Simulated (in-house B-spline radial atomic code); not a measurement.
**Rn¹⁵⁺: excited configurations in jj coupling**

Wanted: excitation energies of Rn¹⁵⁺ as differences of total energies (ΔSCF).

The numbers are computed with in-house B-spline radial atomic code version 1 (Dirac-Hartree-Fock, average of configuration, Fermi nucleus, basis-set limit), except any that are marked as measured or tabulated.

## Step 1: The system

- element: radon (Z = 86)
- charge: +15
- electrons: 71
- configuration: 1s2 2s2 2p6 3s2 3p6 3d10 4s2 4p6 4d10 4f14 5s2 5p6 5d-3
- Hamiltonian: Dirac-Coulomb
- nucleus: Fermi, rms radius 5.691 fm

In configurations, a minus sign after the shell means j = l − 1/2 and a plus sign j = l + 1/2; the count of electrons follows.

Settings, as recorded:

```ini
Z = 86
electrons = 71.0
configuration = 1s2 2s2 2p6 3s2 3p6 3d10 4s2 4p6 4d10 4f14 5s2 5p6 5d-3
hamiltonian = dirac
method = hf
spin_polarised = False
nucleus = fermi
rms_radius = 5.6915
mass_number = 222
atomic_mass = 222.017576017
speed_of_light = 137.035999084
```

This reference run was done before. Its total energy is -23530.644894 hartree, and its levels are (the highest eight at most):

```csv
orbital,occupation,energy (eV),<r> (bohr)
4d3/2,4,-873.18,0.3899
4d5/2,6,-841.17,0.4007
4f5/2,6,-536.66,0.3983
4f7/2,8,-528.68,0.4031
5s1/2,2,-497.18,0.7482
5p1/2,2,-442.28,0.7791
5p3/2,4,-398.19,0.8399
5d3/2,3,-317.93,0.9209
```

## Step 2: 1s2 2s2 2p6 3s2 3p6 3d10 4s2 4p6 4d10 4f14 5s2 5p6 5d-2 6f+1

Changes to the settings of step 1:

```diff
@@ -2,3 +2,3 @@
 electrons = 71.0
-configuration = 1s2 2s2 2p6 3s2 3p6 3d10 4s2 4p6 4d10 4f14 5s2 5p6 5d-3
+configuration = 1s2 2s2 2p6 3s2 3p6 3d10 4s2 4p6 4d10 4f14 5s2 5p6 5d-2 6f+1
 hamiltonian = dirac
```

Results of the run (chosen fields of its result record, rounded):

```text
{
  "status": "converged",
  "scf [iteration, energy, orbital gradient]": [
    [1, -23471.6541296, 1.89],
    [2, -23510.0560941, 1.34],
    [3, -23523.127981, 0.301],
    [4, -23523.9188518, 0.0855],
    [5, -23523.9592697, 0.0369],
    [6, -23523.9711403, 0.00534],
    [7, -23523.9713704, 0.000441],
    [8, -23523.9713713, 3.45e-05],
    [9, -23523.9713713, 4.18e-07]
  ],
  "energy [hartree]": {"total": -23523.9713713, "kinetic": 27867.7720827, "nuclear": -59139.5522247, "coulomb": 8149.94691997, "exact_exchange": -402.138149282},
  "breit [hartree]": {"gaunt": 32.83852, "retardation": -3.474734, "frequency_dependence": -0.7172428},
  "qed [hartree]": {"self_energy": 25.47396, "uehling": -5.756963, "wichmann_kroll": 0.2823821},
  "recoil [hartree]": 0.03415597,
  "total_with_corrections [hartree]": -23475.2912879,
  "orbitals [hartree, bohr; first row names the columns]": [
    ["name", "occ", "eps", "<r>"],
    ["1s1/2", 2.0, -3652.599, 0.015043],
    ["2s1/2", 2.0, -680.25136, 0.062494],
    ["2p1/2", 2.0, -653.80978, 0.051093],
    ["2p3/2", 4.0, -552.55219, 0.060476],
    ["3s1/2", 2.0, -178.09313, 0.16226],
    ["3p1/2", 2.0, -166.17563, 0.15318],
    ["3p3/2", 4.0, -142.98617, 0.17009],
    ["3d3/2", 4.0, -123.86314, 0.14754],
    ["3d5/2", 6.0, -119.0297, 0.15266],
    ["4s1/2", 2.0, -52.363946, 0.35565],
    ["4p1/2", 2.0, -47.078208, 0.35566],
    ["4p3/2", 4.0, -41.137581, 0.38885],
    ["4d3/2", 4.0, -32.567547, 0.38979],
    ["4d5/2", 6.0, -31.410439, 0.40049],
    ["4f5/2", 6.0, -20.209166, 0.39755],
    ["4f7/2", 8.0, -19.92737, 0.40243],
    ["5s1/2", 2.0, -18.675874, 0.74483],
    ["5p1/2", 2.0, -16.586715, 0.77429],
    ["5p3/2", 4.0, -15.019371, 0.83449],
    ["5d3/2", 2.0, -12.044344, 0.91181],
    ["6f7/2", 1.0, -4.9878304, 2.057]
  ],
  "sum_r [bohr^k]": {"-1": 687.7559, "1": 26.11823, "2": 18.56714},
  "energy_minus_base [hartree]": 6.67352302,
  "energy_minus_base_with_corrections [hartree]": 6.6673693
}
```

Run time: 1.1 s. Hardware: 1 thread, shared host.

energy_minus_base is the energy less that of the reference run.

## Step 3: Configuration 1s2 2s2 2p6 3s2 3p6 3d10 4s2 4p6 4d10 4f14 5s2 5p6 5d-2 5d+1

Changes to the settings of step 2:

```diff
@@ -2,3 +2,3 @@
 electrons = 71.0
-configuration = 1s2 2s2 2p6 3s2 3p6 3d10 4s2 4p6 4d10 4f14 5s2 5p6 5d-2 6f+1
+configuration = 1s2 2s2 2p6 3s2 3p6 3d10 4s2 4p6 4d10 4f14 5s2 5p6 5d-2 5d+1
 hamiltonian = dirac
```

Results of the run:

```text
{
  "status": "converged",
  "scf [iteration, energy, orbital gradient]": [
    [1, -23478.4683442, 1.89],
    [2, -23516.1039608, 1.34],
    [3, -23529.5546722, 0.298],
    [4, -23530.3507563, 0.084],
    [5, -23530.3921718, 0.0357],
    [6, -23530.4037856, 0.00557],
    [7, -23530.4040425, 0.000498],
    [8, -23530.4040438, 3.31e-05],
    [9, -23530.4040438, 5.34e-07]
  ],
  "energy [hartree]": {"total": -23530.4040438, "kinetic": 27873.8984149, "nuclear": -59185.5475821, "coulomb": 8183.95603373, "exact_exchange": -402.710910215},
  "breit [hartree]": {"gaunt": 32.8428, "retardation": -3.47573, "frequency_dependence": -0.7172044},
  "qed [hartree]": {"self_energy": 25.4732, "uehling": -5.756754, "wichmann_kroll": 0.2823719},
  "recoil [hartree]": 0.0341544,
  "total_with_corrections [hartree]": -23481.7212055,
  "orbitals [hartree, bohr; first row names the columns]": [
    ["name", "occ", "eps", "<r>"],
    ["1s1/2", 2.0, -3652.0581, 0.015043],
    ["2s1/2", 2.0, -679.71447, 0.062495],
    ["2p1/2", 2.0, -653.26676, 0.051093],
    ["2p3/2", 4.0, -552.01792, 0.060477],
    ["3s1/2", 2.0, -177.5869, 0.16227],
    ["3p1/2", 2.0, -165.66701, 0.15319],
    ["3p3/2", 4.0, -142.4811, 0.1701],
    ["3d3/2", 4.0, -123.35098, 0.14756],
    ["3d5/2", 6.0, -118.52332, 0.15267],
    ["4s1/2", 2.0, -51.88148, 0.35571],
    ["4p1/2", 2.0, -46.592758, 0.35575],
    ["4p3/2", 4.0, -40.660075, 0.38897],
    ["4d3/2", 4.0, -32.084979, 0.39],
    ["4d5/2", 6.0, -30.941956, 0.40065],
    ["4f5/2", 6.0, -19.730109, 0.39809],
    ["4f7/2", 8.0, -19.450321, 0.40319],
    ["5s1/2", 2.0, -18.281411, 0.74807],
    ["5p1/2", 2.0, -16.18426, 0.77818],
    ["5p3/2", 4.0, -14.683301, 0.83981],
    ["5d3/2", 2.0, -11.681737, 0.92065],
    ["5d5/2", 1.0, -11.440879, 0.94113]
  ],
  "sum_r [bohr^k]": {"-1": 688.2908, "1": 25.06767, "2": 14.90462},
  "energy_minus_base [hartree]": 0.240850587,
  "energy_minus_base_with_corrections [hartree]": 0.23745175
}
```

It took 1.1 s on 1 thread, shared host.

## Step 4: Configuration 1s2 2s2 2p6 3s2 3p6 3d10 4s2 4p6 4d10 4f14 5s2 5p6 5d+3

Changes to the settings of step 3:

```diff
@@ -2,3 +2,3 @@
 electrons = 71.0
-configuration = 1s2 2s2 2p6 3s2 3p6 3d10 4s2 4p6 4d10 4f14 5s2 5p6 5d-2 5d+1
+configuration = 1s2 2s2 2p6 3s2 3p6 3d10 4s2 4p6 4d10 4f14 5s2 5p6 5d+3
 hamiltonian = dirac
```

Results of the run:

```text
{
  "status": "converged",
  "scf [iteration, energy, orbital gradient]": [
    [1, -23478.0827918, 1.89],
    [2, -23516.0069275, 1.32],
    [3, -23529.1241532, 0.297],
    [4, -23529.9174795, 0.0848],
    [5, -23529.9599176, 0.0354],
    [6, -23529.9716606, 0.00532],
    [7, -23529.9718846, 0.000486],
    [8, -23529.9718857, 3.42e-05],
    [9, -23529.9718857, 5.73e-07]
  ],
  "energy [hartree]": {"total": -23529.9718857, "kinetic": 27872.5931881, "nuclear": -59181.5433508, "coulomb": 8181.928571, "exact_exchange": -402.950294021},
  "breit [hartree]": {"gaunt": 32.83565, "retardation": -3.475744, "frequency_dependence": -0.7175433},
  "qed [hartree]": {"self_energy": 25.47443, "uehling": -5.756789, "wichmann_kroll": 0.2823736},
  "recoil [hartree]": 0.03415388,
  "total_with_corrections [hartree]": -23481.2953508,
  "orbitals [hartree, bohr; first row names the columns]": [
    ["name", "occ", "eps", "<r>"],
    ["1s1/2", 2.0, -3652.1056, 0.015043],
    ["2s1/2", 2.0, -679.75639, 0.062494],
    ["2p1/2", 2.0, -653.29136, 0.051092],
    ["2p3/2", 4.0, -552.07168, 0.060477],
    ["3s1/2", 2.0, -177.6216, 0.16227],
    ["3p1/2", 2.0, -165.69672, 0.15318],
    ["3p3/2", 4.0, -142.51884, 0.17011],
    ["3d3/2", 4.0, -123.36393, 0.14758],
    ["3d5/2", 6.0, -118.57233, 0.15265],
    ["4s1/2", 2.0, -51.914649, 0.3557],
    ["4p1/2", 2.0, -46.604092, 0.35586],
    ["4p3/2", 4.0, -40.700508, 0.38891],
    ["4d3/2", 4.0, -32.076339, 0.39017],
    ["4d5/2", 6.0, -31.000224, 0.40048],
    ["4f5/2", 6.0, -19.745812, 0.39761],
    ["4f7/2", 8.0, -19.493025, 0.4034],
    ["5s1/2", 2.0, -18.301166, 0.74781],
    ["5p1/2", 2.0, -16.044921, 0.77633],
    ["5p3/2", 4.0, -14.783172, 0.83967],
    ["5d5/2", 3.0, -11.469468, 0.94013]
  ],
  "sum_r [bohr^k]": {"-1": 688.2442, "1": 25.09922, "2": 14.97222},
  "energy_minus_base [hartree]": 0.673008634,
  "energy_minus_base_with_corrections [hartree]": 0.663306425
}
```

Run time: 1.1 s. Hardware: 1 thread, shared host.

Radial density 4πr²n(r) and radial functions P(r) = rR(r):

```csv
r (bohr),4πr²n,5p3/2,5d5/2
0.00145,26.63,0.0046,0.0000
0.00218,44.40,0.0096,0.0001
0.00327,69.25,0.0198,0.0003
0.00491,98.52,0.0398,0.0010
0.00738,122.6,0.0773,0.0032
0.0111,128.2,0.1416,0.0095
0.0166,116.5,0.2351,0.0264
0.0250,119.9,0.3382,0.0696
0.0375,154.4,0.3654,0.1619
0.0564,155.1,0.1769,0.3165
0.0846,129.9,-0.2520,0.4605
0.127,156.0,-0.5185,0.3667
0.191,107.4,-0.0156,-0.1568
0.287,102.3,0.7305,-0.6697
0.431,80.18,0.2019,-0.2687
0.647,31.23,-1.0956,0.8341
0.971,14.58,-1.1502,1.1904
1.46,1.545,-0.3456,0.5324
2.19,0.01670,-0.0249,0.0675
3.29,6.248e-06,-0.0002,0.0014
```

On the record's full grid the radial density has clear maxima near r = 0.0090, 0.046, 0.13, 0.35 bohr.

## Step 5: 1s2 2s2 2p6 3s2 3p6 3d10 4s2 4p6 4d10 4f14 5s2 5p6 5d-1 5d+2

Changes to the settings of step 4:

```diff
@@ -2,3 +2,3 @@
 electrons = 71.0
-configuration = 1s2 2s2 2p6 3s2 3p6 3d10 4s2 4p6 4d10 4f14 5s2 5p6 5d+3
+configuration = 1s2 2s2 2p6 3s2 3p6 3d10 4s2 4p6 4d10 4f14 5s2 5p6 5d-1 5d+2
 hamiltonian = dirac
```

Results of the run:

```text
{
  "status": "converged",
  "scf [iteration, energy, orbital gradient]": [
    [1, -23478.2687066, 1.89],
    [2, -23515.8670797, 1.29],
    [3, -23529.3332526, 0.296],
    [4, -23530.1268046, 0.0837],
    [5, -23530.1678814, 0.0346],
    [6, -23530.1794435, 0.00558],
    [7, -23530.1797004, 0.000501],
    [8, -23530.1797017, 3.24e-05],
    [9, -23530.1797017, 4.81e-07]
  ],
  "energy [hartree]": {"total": -23530.1797017, "kinetic": 27873.2378044, "nuclear": -59183.5248968, "coulomb": 8182.67115362, "exact_exchange": -402.563762921},
  "breit [hartree]": {"gaunt": 32.83914, "retardation": -3.475737, "frequency_dependence": -0.7173737},
  "qed [hartree]": {"self_energy": 25.47381, "uehling": -5.756771, "wichmann_kroll": 0.2823727},
  "recoil [hartree]": 0.03415409,
  "total_with_corrections [hartree]": -23481.5000979,
  "orbitals [hartree, bohr; first row names the columns]": [
    ["name", "occ", "eps", "<r>"],
    ["1s1/2", 2.0, -3652.0821, 0.015043],
    ["2s1/2", 2.0, -679.73567, 0.062494],
    ["2p1/2", 2.0, -653.27931, 0.051093],
    ["2p3/2", 4.0, -552.04503, 0.060477],
    ["3s1/2", 2.0, -177.60446, 0.16227],
    ["3p1/2", 2.0, -165.68208, 0.15318],
    ["3p3/2", 4.0, -142.50018, 0.1701],
    ["3d3/2", 4.0, -123.35768, 0.14757],
    ["3d5/2", 6.0, -118.54802, 0.15266],
    ["4s1/2", 2.0, -51.898245, 0.35571],
    ["4p1/2", 2.0, -46.598609, 0.3558],
    ["4p3/2", 4.0, -40.680465, 0.38894],
    ["4d3/2", 4.0, -32.080836, 0.39009],
    ["4d5/2", 6.0, -30.971247, 0.40056],
    ["4f5/2", 6.0, -19.738136, 0.39784],
    ["4f7/2", 8.0, -19.471842, 0.40329],
    ["5s1/2", 2.0, -18.291406, 0.74794],
    ["5p1/2", 2.0, -16.114708, 0.77726],
    ["5p3/2", 4.0, -14.73332, 0.83974],
    ["5d3/2", 1.0, -11.679496, 0.92038],
    ["5d5/2", 2.0, -11.455264, 0.94063]
  ],
  "sum_r [bohr^k]": {"-1": 688.2673, "1": 25.08364, "2": 14.93887},
  "energy_minus_base [hartree]": 0.465192602,
  "energy_minus_base_with_corrections [hartree]": 0.458559366
}
```

It took 1.1 s on 1 thread, shared host.

## Step 6: All configurations in order

| net move | configuration | energy above the reference (eV) | with Breit, QED, recoil (eV) | largest <r> (bohr) |
| --- | --- | --- | --- | --- |
| 5d3/2 → 5d5/2 | 1s2 2s2 2p6 3s2 3p6 3d10 4s2 4p6 4d10 4f14 5s2 5p6 5d-2 5d+1 | 6.554 | 6.461 | 0.941 |
| 2×5d3/2 → 2×5d5/2 | 1s2 2s2 2p6 3s2 3p6 3d10 4s2 4p6 4d10 4f14 5s2 5p6 5d-1 5d+2 | 12.659 | 12.478 | 0.941 |
| 3×5d3/2 → 3×5d5/2 | 1s2 2s2 2p6 3s2 3p6 3d10 4s2 4p6 4d10 4f14 5s2 5p6 5d+3 | 18.313 | 18.049 | 0.940 |
| 5d3/2 → 6f7/2 | 1s2 2s2 2p6 3s2 3p6 3d10 4s2 4p6 4d10 4f14 5s2 5p6 5d-2 6f+1 | 181.60 | 181.43 | 2.06 |

**Reading.** At the bottom stands 5d3/2 → 5d5/2 (6.554 eV), at the top 5d3/2 → 6f7/2 (181.60 eV). These are averages over configurations, without correlation, not spectroscopic levels.
